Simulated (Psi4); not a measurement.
# PBE0-2/def2-TZVPD (core potential, density fitting for correlation) run of H2Te2

Aim: the vertical singlet–triplet gap of H2Te2 at PBE0-2/def2-TZVPD (core potential, density fitting for correlation), from 2 runs. 

Program for the calculation: Psi4 1.11.

2 further runs of the same task are left out: 2 that didn't finish.

## (1) The molecule

The species is H2Te2 (4 atoms), meant as a singlet with charge 0. Geometry: a GFN2-xTB relaxation, a rough one for these elements and not checked as a minimum.

Bond lengths: Te1–Te2 2.688 Å, Te1–H3 1.648 Å, Te2–H4 1.650 Å. Angles: Te1–Te2–H4 94.5°, Te2–Te1–H3 94.1°.

## (2) A single-point energy at PBE0-2/def2-TZVPD (core potential, density fitting for correlation)

File run.py:

```python
import psi4

psi4.set_memory('1600 MB')
psi4.set_num_threads(1)
psi4.set_output_file('h2te2.out', False)

mol = psi4.geometry("""
0 1
Te     0.00672743     2.05348979    -1.83532091
Te    -0.39601101    -2.71154912    -0.12200072
H     -1.82696832     3.24267554     0.38333094
H      2.21625190    -2.58461622     1.57399068
units au
no_reorient
no_com
""")

options = {'scf_type': 'direct', 'num_frozen_docc': 8}
psi4.set_options(options)

e_tot = psi4.energy("pbe0-2/def2-TZVPD")
print(f'total energy {e_tot:.8f} hartree = {e_tot * 27.211386:.5f} eV')
```

Launch:

```sh
$ python run.py
```

h2te2.out:

```text
[...]
    !!!  WARNING: ECP capability is in beta. Please check occupations closely.  !!!
[...]
  Running in c1 symmetry.
[...]
  Nuclear repulsion =  136.735826534023573
[...]
  Multiplicity = 1
[...]
  Nalpha       = 25
  Nbeta        = 25
[...]
    Number of basis functions: 136
[...]
   @DF-RKS iter   1:  -535.57852642108855   -3.39972e+00   8.88189e-03 DIIS/ADIIS
[...]
   @RKS iter  11:  -536.26200099019979   -4.45808e-08   3.14691e-07 DIIS
[...]
    Orbital Energies [Eh]
    ---------------------
    Doubly Occupied:
       1A     -6.919359     2A     -6.919228     3A     -4.933057
       4A     -4.932749     5A     -4.929107     6A     -4.928970
       7A     -4.921819     8A     -4.921686     9A     -1.883603
      10A     -1.878614    11A     -1.878272    12A     -1.877227
      13A     -1.870163    14A     -1.869908    15A     -1.866398
      16A     -1.866121    17A     -1.866069    18A     -1.864643
      19A     -0.831525    20A     -0.729995    21A     -0.477321
      22A     -0.456659    23A     -0.381989    24A     -0.316257
      25A     -0.310722
[...]
  @RKS Final Energy:  -536.26200099019979
   => Energetics <=
    Nuclear Repulsion Energy =            136.7358265340235732
    One-Electron Energy =               -1208.1747538704353246
    Two-Electron Energy =                 544.5546219644593293
    DFT Exchange-Correlation Energy =      -9.3776956182473299
    Empirical Dispersion Energy =           0.0000000000000000
    VV10 Nonlocal Energy =                  0.0000000000000000
    Total Energy =                       -536.2620009901997946
[...]
 Multipole Moments:
 ------------------------------------------------------------------------------------
     Multipole            Electronic (a.u.)      Nuclear  (a.u.)        Total (a.u.)
 ------------------------------------------------------------------------------------
 L = 1.  Multiply by 2.5417464519 to convert [e a0] to [Debye]
 Dipole X            :          8.9813013           -8.9535223            0.0277790
 Dipole Y            :         15.1862233          -15.1353646            0.0508587
 Dipole Z            :         45.1573288          -45.0183975            0.1389313
 Magnitude           :                                                    0.1505330
[...]
```

The script printed:

```text
total energy -536.75616474 hartree = -14605.87919 eV
```

Wall time 11 s (1 thread of AMD EPYC 9R45 (Zen 5), shared host); peak memory 0.56 GiB.

## (3) The triplet, same level

File input.json:

```json
{
 "schema_name": "qcschema_input",
 "schema_version": 1,
 "molecule": {
  "schema_name": "qcschema_molecule",
  "schema_version": 2,
  "symbols": ["Te", "Te", "H", "H"],
  "geometry": [0.00672743, 2.05348979, -1.83532091, -0.39601101, -2.71154912, -0.12200072, -1.82696832, 3.24267554, 0.38333094, 2.2162519, -2.58461622, 1.57399068],
  "molecular_charge": 0,
  "molecular_multiplicity": 3,
  "fix_com": true,
  "fix_orientation": true
 },
 "driver": "energy",
 "model": {
  "method": "pbe0-2",
  "basis": "def2-TZVPD"
 },
 "keywords": {
  "reference": "uks",
  "scf_type": "direct",
  "num_frozen_docc": 8
 }
}
```

Launch:

```sh
$ psi4 --qcschema input.json -n 1 --memory 1600MB
```

stdout:

```text
[...]
    !!!  WARNING: ECP capability is in beta. Please check occupations closely.  !!!
[...]
  Running in c1 symmetry.
[...]
  Nuclear repulsion =  136.735826534023573
[...]
  Multiplicity = 3
[...]
  Nalpha       = 26
  Nbeta        = 24
[...]
    Number of basis functions: 136
[...]
   @DF-UKS iter   1:  -535.44513595744274   -3.26633e+00   8.96548e-03 ADIIS/DIIS
[...]
   @UKS iter  16:  -536.16262057248821   -5.46507e-08   4.39380e-07 DIIS
[...]
   @S^2 Observed:                2.024772156E+00
[...]
    Orbital Energies [Eh]
    ---------------------
    Alpha Occupied:
       1A     -6.964248     2A     -6.881384     3A     -4.980045
       4A     -4.970327     5A     -4.967092     6A     -4.894836
       7A     -4.891085     8A     -4.883606     9A     -1.923108
      10A     -1.920636    11A     -1.917006    12A     -1.913034
      13A     -1.910295    14A     -1.841884    15A     -1.839473
      16A     -1.831619    17A     -1.829805    18A     -1.828726
      19A     -0.873414    20A     -0.753123    21A     -0.505541
      22A     -0.469325    23A     -0.424085    24A     -0.389719
      25A     -0.297318    26A     -0.203132
    Alpha Virtual:
[...]
  @UKS Final Energy:  -536.16262057248821
   => Energetics <=
    Nuclear Repulsion Energy =            136.7358265340235732
    One-Electron Energy =               -1207.9692596005434098
    Two-Electron Energy =                 544.4514711242738940
    DFT Exchange-Correlation Energy =      -9.3806586302422552
    Empirical Dispersion Energy =           0.0000000000000000
    VV10 Nonlocal Energy =                  0.0000000000000000
    Total Energy =                       -536.1626205724882084
[...]
 Multipole Moments:
 ------------------------------------------------------------------------------------
     Multipole            Electronic (a.u.)      Nuclear  (a.u.)        Total (a.u.)
 ------------------------------------------------------------------------------------
 L = 1.  Multiply by 2.5417464519 to convert [e a0] to [Debye]
 Dipole X            :          8.9526924           -8.9535223           -0.0008300
 Dipole Y            :         14.2067009          -15.1353646           -0.9286637
 Dipole Z            :         45.4722389          -45.0183975            0.4538414
 Magnitude           :                                                    1.0336290
[...]
```

The result, in JSON:

```text
{
 "driver": "energy",
 "model": {
  "method": "pbe0-2",
  "basis": "def2-TZVPD"
 },
 "success": true,
 "return_result": -536.64959838403,
 "properties": {
  "calcinfo_nbasis": 136,
  "calcinfo_nmo": 136,
  "calcinfo_nalpha": 26,
  "calcinfo_nbeta": 24,
  "calcinfo_natom": 4,
  "nuclear_repulsion_energy": 136.73582653402357,
  "return_energy": -536.64959838403,
  "scf_one_electron_energy": -1207.9692596005434,
  "scf_two_electron_energy": 544.4514711242739,
  "scf_xc_energy": -9.380658630242255,
  "scf_dipole_moment": [-0.0008299511747260624, -0.9286636607076488, 0.45384144427729467],
  "scf_total_energy": -536.1626205724882,
  "scf_iterations": 16
 }
}
```

Run time: 17 s. Hardware: 1 thread of AMD EPYC 9R45 (Zen 5), shared host; peak memory 0.56 GiB.

## (4) Outcome

Level: PBE0-2/def2-TZVPD (core potential, density fitting for correlation), 8 core orbitals frozen.

| quantity | value |
| --- | --- |
| singlet: total energy | -536.75616 Eh |
| singlet: HOMO energy (SCF part's orbitals) | -8.46 eV |
| singlet: LUMO energy (SCF part's orbitals) | -0.22 eV |
| singlet: HOMO–LUMO gap (SCF part's orbitals) | 8.23 eV |
| triplet: total energy | -536.64960 Eh |
| triplet: HOMO energy (SCF part's orbitals) (highest over α and β) | -5.53 eV |
| triplet: LUMO energy (SCF part's orbitals) (lowest over α and β) | -2.53 eV |
| triplet: ⟨S²⟩ | 2.025 |
| vertical energy of the triplet above the singlet | 2.900 eV |

In words: At this shape the triplet lies 2.90 eV (67 kcal/mol) above the singlet.
